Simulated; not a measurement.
# KZn5Pd: one candidate structure, part 3 of 3

Aim: relax KZn5Pd from this start, TbIn5Rh type (P4/mmm, No. 123), and see where it ends.

DFT PBE, scalar-relativistic, plane waves, PAW. Earlier steps stand in the parts before.

**4. Relaxing cell and atoms (candidate A)**

Contents of input.yaml:

```yaml
crystal:
  lattice:
    - [4.4694289167, 0.0, 0.0]
    - [0.0, 4.4694289167, 0.0]
    - [0.0, 0.0, 7.3759198987]
  atoms:
    - { symbol: K, position: [0.0, 0.0, 0.0] }
    - { symbol: Zn, position: [0.5, 0.5, 0.0] }
    - { symbol: Zn, position: [0.0, 0.5, 0.31698889] }
    - { symbol: Zn, position: [0.5, 0.0, 0.31698889] }
    - { symbol: Zn, position: [0.0, 0.5, 0.68301111] }
    - { symbol: Zn, position: [0.5, 0.0, 0.68301111] }
    - { symbol: Pd, position: [0.0, 0.0, 0.5] }
basis:
  ecutwfc: 420
kpoints:
  mp_grid: { grid: [8, 8, 6] }
hamiltonian:
  xc: pbe
scf:
  occupations: { method: gaussian, width: 0.1 }
output:
  forces: true
  stress: true
  eigenvalues: true
relax:
  adjacent_minimum: "off"
  f_tol: 0.01
  max_steps: 80
  cell: { stress_tol: 0.05 }
```

On the command line:

```console
$ dft run input.yaml --threads 1 --pin off --max-ram 2560MiB --backend cpu --events-out ev --progress --plain --runs-dir out
```

What it wrote:

```text
Warning: RAYON_NUM_THREADS=1 ignored (pool sized by the plan → 1); use --threads N
Engine: dft, x86_64-unknown-linux-gnu
Pseudopotentials: kind: paw
Pseudopotential: K, paw, valence charge 9, recommended cutoff 420 eV (normal), K.paw
Pseudopotential: Zn, paw, valence charge 12, recommended cutoff 420 eV (normal), Zn.paw
Pseudopotential: Pd, paw, valence charge 18, recommended cutoff 420 eV (normal), Pd.paw
Functional definition: PBE
  parameter kappa = 0.804
  parameter beta = 0.06672455060314922
  exchange = pbe_x(kappa = kappa, mu = beta*pi^2/3)
  correlation = pbe_c(beta = beta)
Crystal: 7 atoms, lattice volume = 147.340 Å³
Basis set: ecut = 420 eV, 2921 PW (Γ), exchange–correlation on 60×60×100 points (8 copies of the dense FFT grid, shifted against one another)
Bands: 53, of which v1, the nominal top of the filled ones, is band 44 counted from 1 (43 counted from 0)
Symmetry: 16 space group operations
Space group: P4/mmm (ITA 123), of the structure as read, at distance tolerance 5.3e-5 Å
k-points: 60 of 384
Non-local potential: K, projectors of the file, l = 0: 3, l = 1: 2, l = 2: 2
Non-local potential: Zn, projectors of the file, l = 0: 2, l = 1: 2, l = 2: 3, l = 3: 1
Non-local potential: Pd, projectors of the file, l = 0: 2, l = 1: 2, l = 2: 2, l = 3: 1
PAW form: soft (Blöchl's): semilocal exchange-correlation on the pseudo side does not see the compensation charge
PAW one-centre angular grid: K, 110 points (default); XC on 64 Gauss nodes
PAW one-centre angular grid: Zn, 590 points (default); XC on 64 Gauss nodes
PAW one-centre angular grid: Pd, 590 points (default); XC on 64 Gauss nodes
Initial density: superposition of atomic densities (neutral atoms: chi_scale 0, normalization atom), corrected by the library's trained network
Initial wavefunctions: pseudopotential atomic-orbital guess
Functional: x = pbe(κ = 0.804, μ = 0.2195149727645171), c = pbe(β = 0.06672455060314922)
SCF iter   1: F=—  HF=-25105.399092 eV  |F-HF|=—  |Δ(HF+E_count)|=         —  Δρ=2.43e-3  dr2=8.98e-3  ethr=1.77e-3  ⟨swp⟩=9.4  Hψ=13494  notcnv=0  defer=7
preconditioner: auto → LDOS  [metal: Δε(μ)=0.006 eV  Ē_g=9.788 eV  σ=0.100 eV  W_gap=0.04  n_scr=36 (ndim 8)  ℏωp=26.8 eV  f_vac=0.013  D(μ)=2.54/eV (n_scr^D=16)  β→1.0]
SCF iter   2: F=—  HF=-25105.400774 eV  |F-HF|=—  |Δ(HF+E_count)|=   1.68e-3  Δρ=2.27e-3  dr2=7.52e-3  ethr=1.03e-5  ⟨swp⟩=2.2  Hψ=6214  notcnv=0  defer=9
SCF iter   3: F=—  HF=-25105.399164 eV  |F-HF|=—  |Δ(HF+E_count)|=   1.61e-3  Δρ=6.82e-4  dr2=6.10e-4  ethr=8.64e-6  ⟨swp⟩=2.0  Hψ=5575  notcnv=0  defer=9
SCF iter   4: F=—  HF=-25105.399005 eV  |F-HF|=—  |Δ(HF+E_count)|=   1.59e-4  Δρ=3.15e-4  dr2=1.34e-4  ethr=7.01e-7  ⟨swp⟩=2.0  Hψ=5112  notcnv=0  defer=9
SCF iter   5: F=—  HF=-25105.398965 eV  |F-HF|=—  |Δ(HF+E_count)|=   3.98e-5  Δρ=5.13e-5  dr2=6.09e-6  ethr=1.54e-7  ⟨swp⟩=2.0  Hψ=5101  notcnv=0  defer=9
SCF iter   6: F=—  HF=-25105.398911 eV  |F-HF|=—  |Δ(HF+E_count)|=   5.37e-5  Δρ=1.77e-5  dr2=4.72e-7  ethr=7.00e-9  ⟨swp⟩=2.0  Hψ=3891  notcnv=0  defer=9
SCF iter   7: F=-25105.398912 eV  HF=-25105.398912 eV  |F-HF|=1.46e-11  |Δ(HF+E_count)|=   3.10e-7  Δρ=3.96e-6  dr2=3.95e-8  ethr=1.15e-10  ⟨swp⟩=8.8  Hψ=13994  notcnv=0
SCF 1 converged in 7 iterations: F = -25105.398912 eV  dr2 = 3.95e-8
relax step   1: F+E_penalty+E_count = -25105.39891170 eV  Δ(F+E_penalty+E_count) = +0.000e0 eV  max|allowed force component| = 5.314e-2 eV/Å  Δτ_max = 0.0000 Å  P = -0.085 GPa  Ω = 147.340 Å³  (7 SCF iters, dr2 threshold 1.00e-7 eV, accepted)
Crystal: 7 atoms, lattice volume = 147.358 Å³
Initial density: handed on by an earlier stage of this run
Initial wavefunctions: those handed on with the density
iter 1 solved again at ethr=1.26e-7 eV; its pass at ethr=3.10e-3 eV (dr2=1.10e-4 eV) is discarded
SCF iter   1: F=—  HF=-25105.400043 eV  |F-HF|=—  |Δ(HF+E_count)|=         —  Δρ=2.61e-4  dr2=1.02e-4  ethr=1.26e-7  ⟨swp⟩=3.0  Hψ=14094  notcnv=0
preconditioner: auto → LDOS  [metal: Δε(μ)=0.015 eV  Ē_g=9.789 eV  σ=0.100 eV  W_gap=0.08  n_scr=36 (ndim 8)  ℏωp=26.8 eV  f_vac=0.013  D(μ)=2.54/eV (n_scr^D=16)  β→1.0]
SCF iter   2: F=—  HF=-25105.399986 eV  |F-HF|=—  |Δ(HF+E_count)|=   5.71e-5  Δρ=2.16e-4  dr2=7.03e-5  ethr=1.18e-7  ⟨swp⟩=2.0  Hψ=5796  notcnv=0
SCF iter   3: F=—  HF=-25105.399968 eV  |F-HF|=—  |Δ(HF+E_count)|=   1.84e-5  Δρ=7.26e-5  dr2=5.99e-6  ethr=8.08e-8  ⟨swp⟩=2.0  Hψ=5737  notcnv=0
SCF iter   4: F=—  HF=-25105.399966 eV  |F-HF|=—  |Δ(HF+E_count)|=   1.64e-6  Δρ=3.04e-5  dr2=1.68e-6  ethr=6.89e-9  ⟨swp⟩=2.0  Hψ=5269  notcnv=0
SCF iter   5: F=-25105.399965 eV  HF=-25105.399966 eV  |F-HF|=7.60e-8  |Δ(HF+E_count)|=   4.09e-7  Δρ=6.06e-6  dr2=1.34e-7  ethr=2.03e-10  ⟨swp⟩=3.1  Hψ=13187  notcnv=0
SCF 2 converged in 5 iterations: F = -25105.399965 eV  dr2 = 1.34e-7
relax step   2: F+E_penalty+E_count = -25105.39996548 eV  Δ(F+E_penalty+E_count) = -1.054e-3 eV  max|allowed force component| = 1.918e-2 eV/Å  Δτ_max = 0.0072 Å  P = +0.009 GPa  Ω = 147.358 Å³  energy of the carried Pulay correction = -6.074e-6 eV  (5 SCF iters, dr2 threshold 1.77e-7 eV, accepted)
Crystal: 7 atoms, lattice volume = 147.653 Å³
iter 1 solved again at ethr=6.64e-7 eV; its pass at ethr=3.10e-3 eV (dr2=5.77e-4 eV) is discarded
SCF iter   1: F=—  HF=-25105.400235 eV  |F-HF|=—  |Δ(HF+E_count)|=         —  Δρ=3.43e-4  dr2=6.17e-4  ethr=6.64e-7  ⟨swp⟩=2.0  Hψ=13785  notcnv=0
preconditioner: auto → LDOS  [metal: Δε(μ)=0.029 eV  Ē_g=9.789 eV  σ=0.100 eV  W_gap=0.16  n_scr=36 (ndim 8)  ℏωp=26.8 eV  f_vac=0.013  D(μ)=2.54/eV (n_scr^D=16)  β→1.0]
SCF iter   2: F=—  HF=-25105.400169 eV  |F-HF|=—  |Δ(HF+E_count)|=   6.64e-5  Δρ=2.45e-4  dr2=1.08e-4  ethr=6.64e-7  ⟨swp⟩=2.0  Hψ=4821  notcnv=0
SCF iter   3: F=—  HF=-25105.400155 eV  |F-HF|=—  |Δ(HF+E_count)|=   1.40e-5  Δρ=1.24e-4  dr2=1.73e-5  ethr=1.24e-7  ⟨swp⟩=2.0  Hψ=5308  notcnv=0
SCF iter   4: F=—  HF=-25105.400083 eV  |F-HF|=—  |Δ(HF+E_count)|=   7.15e-5  Δρ=4.10e-5  dr2=2.97e-6  ethr=1.99e-8  ⟨swp⟩=2.0  Hψ=5254  notcnv=0
SCF iter   5: F=—  HF=-25105.400082 eV  |F-HF|=—  |Δ(HF+E_count)|=   6.31e-7  Δρ=8.58e-6  dr2=1.67e-7  ethr=3.42e-9  ⟨swp⟩=2.0  Hψ=4751  notcnv=0
SCF iter   6: F=—  HF=-25105.400082 eV  |F-HF|=—  |Δ(HF+E_count)|=   1.05e-8  Δρ=4.32e-6  dr2=2.41e-8  ethr=2.64e-11  ⟨swp⟩=4.4  Hψ=11326  notcnv=0
SCF iter   7: F=-25105.400082 eV  HF=-25105.400082 eV  |F-HF|=6.22e-10  |Δ(HF+E_count)|=  1.67e-10  Δρ=8.38e-7  dr2=7.01e-10  ethr=2.64e-11  ⟨swp⟩=4.0  Hψ=10458  notcnv=0
SCF 3 converged in 7 iterations: F = -25105.400082 eV  dr2 = 7.01e-10
relax step   3: F+E_penalty+E_count = -25105.40008248 eV  Δ(F+E_penalty+E_count) = -1.170e-4 eV  max|allowed force component| = 5.645e-4 eV/Å  Δτ_max = 0.0054 Å  P = -0.001 GPa  Ω = 147.653 Å³  energy of the carried Pulay correction = -1.048e-4 eV  (7 SCF iters, dr2 threshold 2.30e-8 eV, accepted)
Initial wavefunctions: pseudopotential atomic-orbital guess (no wavefunctions were taken with the density)
iter 1 solved again at ethr=2.05e-7 eV; its pass at ethr=3.10e-3 eV (dr2=1.79e-4 eV) is discarded
SCF iter   1: F=—  HF=-25105.400230 eV  |F-HF|=—  |Δ(HF+E_count)|=         —  Δρ=3.99e-5  dr2=5.44e-8  ethr=2.05e-7  ⟨swp⟩=3.0  Hψ=21578  notcnv=0
eigensolver tolerance schedule: the retry pair's looser diagonalisation over-reported the residual by 3284.11 of it (diagonalisation noise at 0.28 of the residual, at the tolerance the schedule requests for it); recorded, not acted on — ethr = c·dr2/N_el stays at c = 1.0e-1
preconditioner: auto → LDOS  [metal: Δε(μ)=0.025 eV  Ē_g=9.786 eV  σ=0.100 eV  W_gap=0.14  n_scr=36 (ndim 8)  ℏωp=26.8 eV  f_vac=0.013  D(μ)=2.54/eV (n_scr^D=16)  β→1.0]
SCF iter   2: F=—  HF=-25105.400197 eV  |F-HF|=—  |Δ(HF+E_count)|=   3.37e-5  Δρ=6.67e-6  dr2=3.72e-8  ethr=6.25e-11  ⟨swp⟩=2.5  Hψ=6313  notcnv=0
SCF iter   3: F=—  HF=-25105.400197 eV  |F-HF|=—  |Δ(HF+E_count)|=   3.46e-8  Δρ=6.85e-6  dr2=3.75e-8  ethr=4.28e-11  ⟨swp⟩=2.0  Hψ=5318  notcnv=0
SCF iter   4: F=—  HF=-25105.400197 eV  |F-HF|=—  |Δ(HF+E_count)|=   1.12e-8  Δρ=2.53e-6  dr2=5.09e-9  ethr=4.28e-11  ⟨swp⟩=2.0  Hψ=4690  notcnv=0
SCF iter   5: F=—  HF=-25105.400197 eV  |F-HF|=—  |Δ(HF+E_count)|=   1.33e-9  Δρ=4.93e-7  dr2=1.99e-10  ethr=5.85e-12  ⟨swp⟩=2.0  Hψ=4724  notcnv=0
SCF iter   6: F=-25105.400197 eV  HF=-25105.400197 eV  |F-HF|=0.00e0  |Δ(HF+E_count)|=  6.55e-11  Δρ=8.18e-8  dr2=5.84e-12  ethr=1.00e-12  ⟨swp⟩=5.0  Hψ=11862  notcnv=0
SCF 4 converged in 6 iterations: F = -25105.400197 eV  dr2 = 5.84e-12
relax step   4: F+E_penalty+E_count = -25105.40019676 eV  Δ(F+E_penalty+E_count) = -1.143e-4 eV  max|allowed force component| = 5.369e-4 eV/Å  Δτ_max = 0.0000 Å  P = -0.000 GPa  Ω = 147.653 Å³  stress off target by 4.50e-3 GPa  SCF on the basis re-selected at this cell (its energy is not comparable with the rows above)  (6 SCF iters)
basis re-selected at this cell: Δ(F+E_penalty+E_count) = -1.143e-4 eV, ΔP = +0.000 GPa vs the last step (what re-selecting the basis moved, of the pressure what is left beyond the Pulay correction that the steps carried, after the strain that the cell walked since its last selection, with what the two solves' SCF thresholds leave and, on support functions, any second-order correction that the steps lacked; it is no measure of the basis error at this ecutwfc). This SCF's stress stands 4.50e-3 GPa from its target on what of the cell is left free (relax.cell.stress_tol is 5.00e-2 GPa) and its largest allowed force component is 5.37e-4 eV/Å (relax.f_tol is 1.00e-2 eV/Å): within both
SCF converged after 6 iterations
Free energy (F): -25105.400197 eV
Harris-Foulkes:  -25105.400197 eV  (|F-HF|=0.00e0)
Internal energy: -25105.387503 eV  (E = F + TS)
E sigma→0 (E₀):  -25105.393850 eV
Entropy (-TS):   -0.012694 eV (-1.813 meV/atom)
Fermi energy:    8.191492 eV
--- Per-component energies (eV) ---
  E_band       = -318.147080
  E_kinetic    = 1420.948389
  E_local      = -12818.217079  (includes V_loc(G=0)·N_el)
  E_nonlocal   = 3289.484086
  E_hartree    = 5375.682596
  E_xc         = -987.435516
  E_vxc        = -632.368104  (∫ρ·V_xc dr)
  E_paw        = -13662.932533  (= ΣΔE_a)
  E_vpaw       = -2329.358080  (= ΣTr[D̂ρ^β])
  E_aug_tail   = -0.001691  (compensation charges beyond the density's cutoff)
  E_ewald      = -7722.915755
  E_smearing   = -0.012694  (= −TS)
  E_closure    = -0.000000  (closes the sum)
  Σ components = -25105.400197   (vs F -25105.400197, Δ=0.00e0)
--- Forces (eV/Å), atoms counted from 1 ---
  atom   1  K     -0.00000000     0.00000000     0.00000000
  atom   2  Zn    -0.00000000    -0.00000000     0.00000000
  atom   3  Zn     0.00000000     0.00000000    -0.00053694
  atom   4  Zn     0.00000000     0.00000000    -0.00053694
  atom   5  Zn    -0.00000000    -0.00000000     0.00053694
  atom   6  Zn    -0.00000000     0.00000000     0.00053694
  atom   7  Pd    -0.00000000    -0.00000000     0.00000000
  max |Σ_I F_I| component: 4.34e-19 eV/Å
--- Stress (GPa, compression-positive) ---
       -0.002900      -0.000000       0.000000
       -0.000000      -0.002900      -0.000000
        0.000000      -0.000000       0.004505
  P = ⅓ Tr σ = -0.0004 GPa (-0.004 kbar)
--- Band table (eV; the first three rows and the last of 60) ---
  k-point 0: bands = ["-76.4278", "-42.1892", "-42.1892", "-42.1221", "-22.0980", "-5.7108", "-5.6926", "-5.6926", "0.4838", "0.8372", "0.8604", "0.9204", "1.0095", "1.0362", "1.0362", "1.0857", "1.0918", "1.0918", "1.1101", "1.1475", "1.1482", "1.2003", "1.2284", "1.2284", "1.2957", "1.3107", "1.3107", "1.3623", "1.4396", "1.4786", "1.4786", "1.5478", "1.5542", "1.5719", "3.7916", "3.7934", "3.9515", "4.9161", "4.9161", "5.5371", "5.6181", "8.4235", "8.4235", "8.8717", "9.9255", "11.3511", "11.4113", "11.4113", "11.5157", "11.6320", "12.3077", "12.3077", "13.1412"]
  k-point 1: bands = ["-76.4278", "-42.1892", "-42.1892", "-42.1221", "-22.0980", "-5.7123", "-5.6926", "-5.6926", "0.5416", "0.8430", "0.8743", "0.9239", "1.0065", "1.0065", "1.0213", "1.0748", "1.1045", "1.1269", "1.1269", "1.1328", "1.1549", "1.1850", "1.2310", "1.2310", "1.3077", "1.3146", "1.3146", "1.3596", "1.4398", "1.4661", "1.4661", "1.5517", "1.5543", "1.5719", "3.0292", "3.9517", "4.5786", "4.9189", "4.9189", "5.5371", "5.7323", "8.4469", "8.4469", "8.8360", "9.8347", "10.1498", "11.0652", "11.0652", "11.8487", "12.3945", "12.8204", "12.8204", "13.7370"]
  k-point 2: bands = ["-76.4278", "-42.1892", "-42.1892", "-42.1221", "-22.0980", "-5.7153", "-5.6926", "-5.6926", "0.6740", "0.8555", "0.9086", "0.9317", "0.9755", "0.9755", "1.0520", "1.0560", "1.0933", "1.0950", "1.1617", "1.1617", "1.1659", "1.1689", "1.2490", "1.2490", "1.3231", "1.3231", "1.3249", "1.3551", "1.4349", "1.4349", "1.4399", "1.5543", "1.5587", "1.5719", "2.4304", "3.9522", "4.9246", "4.9246", "5.0575", "5.5371", "6.2612", "8.4980", "8.4980", "8.7631", "8.8547", "9.7162", "10.6680", "10.6680", "12.6487", "12.7841", "13.7175", "13.7175", "13.8331"]
  k-point 59: bands = ["-76.4277", "-42.1897", "-42.1897", "-42.1218", "-22.0904", "-5.7857", "-5.7857", "-5.6795", "0.8438", "0.9473", "0.9473", "0.9473", "1.0135", "1.0135", "1.0150", "1.0434", "1.0434", "1.0915", "1.1516", "1.1580", "1.2257", "1.2257", "1.2691", "1.2861", "1.2861", "1.3013", "1.3149", "1.3541", "1.3541", "1.4276", "1.4751", "1.5287", "1.5287", "4.3468", "4.3468", "4.4881", "4.4881", "4.5875", "4.8048", "5.0878", "5.3907", "5.9356", "7.1758", "7.1758", "7.5523", "7.6061", "9.8193", "9.8193", "10.8515", "12.2876", "12.2876", "12.8541", "14.8875"]
--- Relaxed structure (3 steps of the walk, 3 accepted, 1 SCFs on fresh bases) ---
  F+E_penalty+E_count = -25105.40019676 eV   max|allowed force component| = 5.369e-4 eV/Å   (the final SCF, on the basis selected at the relaxed cell)
  cell:  # Å, volume = 147.6534 Å³
    - [4.468031586672222, 2.4446143623555808e-34, 5.174433733652646e-33]
    - [2.4446143623555808e-34, 4.468031586672222, -1.548255762825201e-33]
    - [8.438533747931624e-33, -2.5550938838358704e-33, 7.396241576128473]
  atoms:
    - { symbol: K, position: [-2.593406501411283e-34, 3.029849041982584e-36, 1.6799100507377785e-20] }
    - { symbol: Zn, position: [0.5, 0.5, 1.6799100507377785e-20] }
    - { symbol: Zn, position: [3.3206905035919454e-34, 0.5, 0.3186969211926565] }
    - { symbol: Zn, position: [0.5, -1.6832494677680493e-37, 0.3186969211926565] }
    - { symbol: Zn, position: [3.0430745735150605e-35, 0.5, 0.6813030788073433] }
    - { symbol: Zn, position: [0.5, -1.683249467768477e-37, 0.6813030788073433] }
    - { symbol: Pd, position: [-1.9495635799899834e-34, -3.198173988759422e-36, 0.49999999999999994] }
```

Run time: 3 min. Hardware: 1 thread of Intel Xeon at 2.70GHz, shared host; peak memory 0.66 GiB.

Relaxation path:

```csv
step,energy from step 1 (eV/cell),largest force component (eV/Å),pressure (GPa),volume (Å³)
1,0.0000,0.0531,-0.09,147.34
2,-0.0011,0.0192,0.01,147.36
3,-0.0012,0.0006,0.00,147.65
4,-0.0013,0.0005,0.00,147.65
```

Step 1 is the start. Step 4 repeats the geometry before it on a plane-wave basis chosen anew for that cell, so its energy need not be comparable with the rows above.

|  | before | after | change |
| --- | --- | --- | --- |
| a (Å) | 4.469 | 4.468 | 0.0 % |
| b (Å) | 4.469 | 4.468 | 0.0 % |
| c (Å) | 7.376 | 7.396 | +0.3 % |
| volume (Å³/atom) | 21.05 | 21.09 | +0.2 % |
| shortest distance (Å) | 2.611 | 2.606 | -0.2 % |
| space group (0.01 Å) | P4/mmm | P4/mmm | same |

Forces and stress were held to the start's 16 operations: a distortion of lower symmetry was not tested.

**5. What came out**

What follows sums up all 3 parts.

Formation energies count from the elements, computed with the same settings in runs not shown here.

Rows marked E are candidates relaxed earlier by the same steps.

| candidate | start | space group at the end | atoms | volume (Å³/atom) | energy above the lowest (meV/atom) | gap on the mesh (eV) | formation energy (eV/atom) |
| --- | --- | --- | --- | --- | --- | --- | --- |
| A | TbIn5Rh type (P4/mmm, No. 123) | P4/mmm | 7 | 21.09 | 0.0 | 0.00 | +0.056 |
| E1 | YbGa5Co type (P4/mmm, No. 123) | P4/mmm | 7 | 21.10 | 0.0 | 0.00 | +0.056 |

In words: A and E1 end within 0.1 meV/atom of each other in the same space group, most likely the same structure. Other structures, not tried here, may lie lower. The lowest formation energy here, +0.06 eV/atom, is positive, so the elements lie lower than the structures tried; another structure of the compound can lie lower.
